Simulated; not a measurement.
# C2H6Cl2Si: the cost of one run

All numbers are computed with an electronic-structure code, driven from Python. Level of theory: PBE+D3(BJ)/def2-SVPD.

### 1 The structure

Bond lengths: Cl1–C2 1.827 Å, C2–Si3 1.871 Å, Si3–C4 1.816 Å, C4–Cl5 1.771 Å, C2–H6 1.089 Å, C2–H7 1.099 Å, Si3–H8 1.477 Å, Si3–H9 1.503 Å, C4–H10 1.028 Å, C4–H11 1.164 Å. Angles (14 of 18 angles, heavy atoms first): Cl1–C2–Si3 110.4°, C2–Si3–C4 110.3°, Si3–C4–Cl5 110.6°, Cl1–C2–H6 106.1°, Cl1–C2–H7 107.4°, Si3–C2–H6 112.6°, Si3–C2–H7 113.4°, C2–Si3–H8 106.8°, C2–Si3–H9 107.0°, C4–Si3–H8 110.6°, C4–Si3–H9 114.7°, Si3–C4–H10 115.7°, Si3–C4–H11 106.9°, Cl5–C4–H10 110.3°.

The script holds or builds the structure itself.

### 2 The code

Contents of ip_c2h6cl2si.py:

```python
'''Removing and adding an electron on C2H6Cl2Si at fixed geometry.'''

from dataclasses import dataclass

import dft as az


@dataclass(frozen=True)
class RunConfig:
    basis_set: str = 'def2-SVPD'
    functional: str = 'pbe'
    dispersion: str = 'd3bj'


opts = RunConfig()


def single_point(molecule, charge=0, unpaired=0):
    calc = (
        molecule.calculation()
        .basis(gaussian=opts.basis_set)
        .functional(opts.functional, dispersion=opts.dispersion)
    )
    if charge:
        calc = calc.charge(charge)
    if unpaired:
        calc = calc.spin('collinear', total=unpaired)
    return calc.run(threads=1, pin='off').report['free_energy_ev']

mol = (
    az.Crystal.molecule()
    .atom('Cl', [2.5241, -0.4179, 0.0244])
    .atom('C', [1.1402, 0.2472, 1.0138])
    .atom('Si', [-0.4875, -0.4518, 0.4107])
    .atom('C', [-0.788, 0.0454, -1.3095])
    .atom('Cl', [-1.048, 1.7944, -1.4165])
    .atom('H', [1.3522, -0.0197, 2.0481])
    .atom('H', [1.1919, 1.3437, 0.9574])
    .atom('H', [-0.3854, -1.922, 0.5156])
    .atom('H', [-1.5435, -0.0125, 1.3855])
    .atom('H', [-0.0778, -0.2522, -1.9902])
    .atom('H', [-1.8128, -0.4116, -1.6188])
)

# delta-SCF style differences, no relaxation
parent = single_point(mol, 0, 0)
cation = single_point(mol, 1, 1)
print(f'E(N)   = {parent:.5f} eV')
print(f'E(N-1) = {cation:.5f} eV  (1 unpaired)')
print(f'vertical ionisation energy {cation - parent:.3f} eV')
anion = single_point(mol, -1, 1)
print(f'E(N+1) = {anion:.5f} eV  (1 unpaired)')
print(f'vertical electron affinity {parent - anion:.3f} eV' + ('' if anion < parent else ' (unbound in this basis)'))
print(f'fundamental gap IP - EA = {cation + anion - 2 * parent:.3f} eV')
```

### 3 The calls as engine input

The engine receives this input (first run):

```yaml
crystal:
  periodic: [false, false, false]
  atoms:
    - { symbol: Cl, position_ang: [2.5241, -0.4179, 0.0244] }
    - { symbol: C, position_ang: [1.1402, 0.2472, 1.0138] }
    - { symbol: Si, position_ang: [-0.4875, -0.4518, 0.4107] }
    - { symbol: C, position_ang: [-0.788, 0.0454, -1.3095] }
    - { symbol: Cl, position_ang: [-1.048, 1.7944, -1.4165] }
    - { symbol: H, position_ang: [1.3522, -0.0197, 2.0481] }
    - { symbol: H, position_ang: [1.1919, 1.3437, 0.9574] }
    - { symbol: H, position_ang: [-0.3854, -1.922, 0.5156] }
    - { symbol: H, position_ang: [-1.5435, -0.0125, 1.3855] }
    - { symbol: H, position_ang: [-0.0778, -0.2522, -1.9902] }
    - { symbol: H, position_ang: [-1.8128, -0.4116, -1.6188] }
basis:
  gaussian:
    orbitals: def2-SVPD
hamiltonian:
  xc: pbe
  dispersion: d3bj
```

### 4 The run

Launch:

```
> python ip_c2h6cl2si.py
```

Q: Estimate wall time and peak memory on 1 thread of Arm Neoverse V1, shared host.

About 98 s, with a peak of 0.59 GiB.
